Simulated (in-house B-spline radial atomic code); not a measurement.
**Mc⁸⁶⁺: parity violation, electron EDM and field shifts**

Aim: for Mc⁸⁶⁺, one electron outside the core [Ar] 3d10, the dipole amplitudes that the weak charge of the nucleus induces, the enhancement of an electron EDM and the field-shift constants, at three levels.

Program: an in-house B-spline radial atomic code, version 1. Level of theory: Dirac-Hartree-Fock, RPA and Brueckner orbitals, sums over states, B-spline basis. These are calculated values, not measurements, unless marked.

## Step 1: What is computed

```
element     : moscovium (Z = 115)
charge      : +86
closed core : [Ar] 3d10
nucleus     : mass number 290, rms radius 6.104 fm
note        : configuration taken from the isoelectronic series
```

## Step 2: The run and its levels

Input settings, with the grid that the program derived:

```ini
basis_form = 2
Z = 115
core_configuration = [Ar] 3d10
rms_radius = 6.103572572549927
mass_number = 290
speed_of_light = 137.035999084
box_radius = 0.805
lmax = 6
intervals = 51
virtual_cutoff = 26450.0
```

Run with:

```
python run_mb.py task.json out
```

task.json holds these settings.

Main fields of the result record, rounded:

```text
{
  "status": "converged",
  "levels_used [hartree]": {
    "4s1/2": [-326.422, -326.5159],
    "5s1/2": [-195.3629, -195.3968],
    "6s1/2": [-127.6967, -127.7158],
    "4p1/2": [-318.5794, -318.6868],
    "5p1/2": [-191.5286, -191.5679],
    "6p1/2": [-125.5902, -125.6126],
    "4p3/2": [-275.8827, -275.9525],
    "5p3/2": [-171.1231, -171.1527],
    "6p3/2": [-111.646, -111.6664],
    "4d3/2": [-264.8066, -264.8955],
    "5d3/2": [-165.7396, -165.7758],
    "6d3/2": [-109.0082, -109.0326],
    "4d5/2": [-257.3467, -257.4234],
    "5d5/2": [-162.0097, -162.0406],
    "6d5/2": [-106.1778, -106.1992]
  },
  "lowest_core_excitation [hartree]": 150.57
}
```

It took 13 s on 1 thread of Arm Neoverse V2, shared host; peak memory 0.2 GiB.


Valence levels (eV):

| state | DHF | Brueckner | shift |
| --- | --- | --- | --- |
| 4s1/2 | -8882.40 | -8884.95 | -2.56 |
| 5s1/2 | -5316.09 | -5317.02 | -0.924 |
| 6s1/2 | -3474.80 | -3475.33 | -0.522 |
| 4p1/2 | -8668.99 | -8671.91 | -2.92 |
| 5p1/2 | -5211.76 | -5212.83 | -1.07 |
| 6p1/2 | -3417.48 | -3418.09 | -0.610 |
| 4p3/2 | -7507.15 | -7509.05 | -1.90 |
| 5p3/2 | -4656.50 | -4657.30 | -0.805 |
| 6p3/2 | -3038.04 | -3038.60 | -0.555 |

## Step 3: Weak-charge mixing

In the record:

```text
{
  "pnc": [
    ["5s1/2", "4s1/2", 0.17044, 0.1699, 0.17006],
    ["4d3/2", "4s1/2", 1.3163, 1.3151, 1.3186],
    ["5p1/2", "4p1/2", 0.19332, 0.19515, 0.19582],
    ["4p3/2", "4p1/2", 1.4214, 1.4233, 1.427],
    ["6s1/2", "4s1/2", 0.096793, 0.095681, 0.095767]
  ]
}
```

Size of E1 per unit weak charge (10⁻¹¹ e bohr):

```csv
pair of states,DHF,RPA,Brueckner + RPA
5s1/2 – 4s1/2,0.1704,0.1699,0.1701
4d3/2 – 4s1/2,1.316,1.315,1.319
5p1/2 – 4p1/2,0.1933,0.1951,0.1958
4p3/2 – 4p1/2,1.421,1.423,1.427
6s1/2 – 4s1/2,0.09679,0.09568,0.09577
```

## Step 4: Electron EDM and scalar-pseudoscalar coupling

In the record:

```text
{
  "edm": [
    ["4s1/2", 1754.7, 1756.3, 1761.1, -16.38, -16.399, -16.444],
    ["5s1/2", 2862.7, 2904.5, 2910.4, -26.782, -27.178, -27.233],
    ["4p1/2", -1801.7, -1803.9, -1808.6, 16.82, 16.845, 16.89],
    ["5p1/2", -2921.9, -2965.2, -2971.1, 27.337, 27.748, 27.803]
  ]
}
```

Enhancement factor of the electron EDM:

| state | DHF | RPA | Brueckner + RPA |
| --- | --- | --- | --- |
| 4s1/2 | 1755 | 1756 | 1761 |
| 5s1/2 | 2863 | 2904 | 2910 |
| 4p1/2 | -1802 | -1804 | -1809 |
| 5p1/2 | -2922 | -2965 | -2971 |

## Step 5: Response to the nuclear radius

From the result record:

```text
{
  "field_shift [state, GHz/fm^2 (three levels)]": [
    ["4s1/2", 163410.0, 160720.0, 160900.0],
    ["5s1/2", 76140.0, 74774.0, 74825.0],
    ["4p1/2", 44672.0, 38119.0, 38174.0],
    ["5p1/2", 21179.0, 18148.0, 18165.0],
    ["4p3/2", 0.38157, -3492.2, -3497.0],
    ["5p3/2", 0.19412, -1692.6, -1694.1],
    ["4d3/2", 0.0085839, -3052.2, -3056.2],
    ["5d3/2", 0.004852, -1483.9, -1484.9],
    ["4d5/2", 8.1709e-07, -2547.3, -2549.8],
    ["5d5/2", 5.4625e-07, -1243.5, -1244.0]
  ]
}
```

Field-shift constants (GHz/fm²):

```
state       DHF     RPA  Brueckner + RPA
4s1/2    163410  160720           160900
5s1/2     76140   74774            74825
4p1/2     44672   38119            38174
5p1/2     21179   18148            18165
4p3/2    0.3816   -3492            -3497
5p3/2    0.1941   -1693            -1694
4d3/2  0.008584   -3052            -3056
5d3/2  0.004852   -1484            -1485
```

## Step 6: Outcome

| quantity | value |
| --- | --- |
| E1 (5s1/2 – 4s1/2) per unit weak charge | 0.1701 × 10⁻¹¹ e bohr |
| EDM enhancement, 4s1/2 | 1761 |
| atomic EDM per C_SP and nucleon, 4s1/2 | -16.44 × 10⁻²⁰ e cm |
| field shift, 4s1/2 | 160900 GHz/fm² |

For 5s1/2 – 4s1/2 core polarisation (RPA) moves the amplitude by -0.32 % and the Brueckner orbitals by a further +0.094 %. The EDM enhancement of 4s1/2 is 1761, so in that state the EDM exceeds the electron's own. These effects come from s and p1/2 electrons at the nucleus and grow steeply with Z. 4p3/2 has no density at the nucleus, so its DHF field shift is near zero; the RPA value, -3492 GHz/fm², comes from the core's response and has the opposite sign to that of the s states. Breit, QED, the neutron skin and higher orders are left out.
